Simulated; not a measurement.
This script makes vertical spin-state energies of CHFOSe, SMILES OC(F)=[Se] with the Python package of the program (0.2.0).

Script `chfose.py`:
```python
"""Gap between spin states of CHFOSe at one geometry."""

import dft as az


def main() -> None:
    geometry_ang = [
        ("O", [0.2642, 0.9854, 0.1149]),
        ("C", [0.2197, -0.3605, 0.1184]),
        ("F", [1.236, -1.0211, 0.6528]),
        ("Se", [-1.1066, -1.1975, -0.6041]),
        ("H", [-0.5634, 1.52, -0.3235]),
    ]
    system = az.Crystal.molecule()
    for symbol, xyz in geometry_ang:
        system = system.atom(symbol, xyz)

    job = system.calculation().basis(gaussian="def2-SVPD").functional("hf")
    found = {}
    for unpaired in [0, 2]:
        summary = job.spin("collinear", total=unpaired).run().report
        s = unpaired / 2
        found[unpaired] = summary["free_energy_ev"]
        print(f"2S+1 = {unpaired + 1}: E = {found[unpaired]:.5f} eV, <S^2> = {abs(summary['mean_field']['state']['spin_squared']):.3f} (pure state {s * (s + 1):.2f})")
    lowest = min(found, key=found.get)
    for unpaired, e in found.items():
        print(f"multiplicity {unpaired + 1}: {(e - found[lowest]):.3f} eV above the lowest")


if __name__ == "__main__":
    main()
```

Which spin state is lowest at this geometry, and how far above lie the others?

In order: multiplicity 1 (+0.00 eV) and multiplicity 3 (+2.00 eV), all at the one geometry.

The output:

Output of `python chfose.py`:
```text
2S+1 = 1: E = -71078.60932 eV, <S^2> = 0.000 (pure state 0.00)
2S+1 = 3: E = -71076.60589 eV, <S^2> = 2.029 (pure state 2.00)
multiplicity 1: 0.000 eV above the lowest
multiplicity 3: 2.003 eV above the lowest
```

Caveats:
- Total energies depend on the basis set; only differences at equal settings carry meaning.
- The geometry is a force-field or estimated start, not a minimum of this method, and the basis set is short of its limit. All parts are taken at fixed geometry, without zero-point energy.
- Hartree-Fock leaves correlation out, so it favours high-spin states too much.
- It ran for 20 s on 1 thread of Arm Neoverse V1 (shared host), peak memory 0.42 GiB.
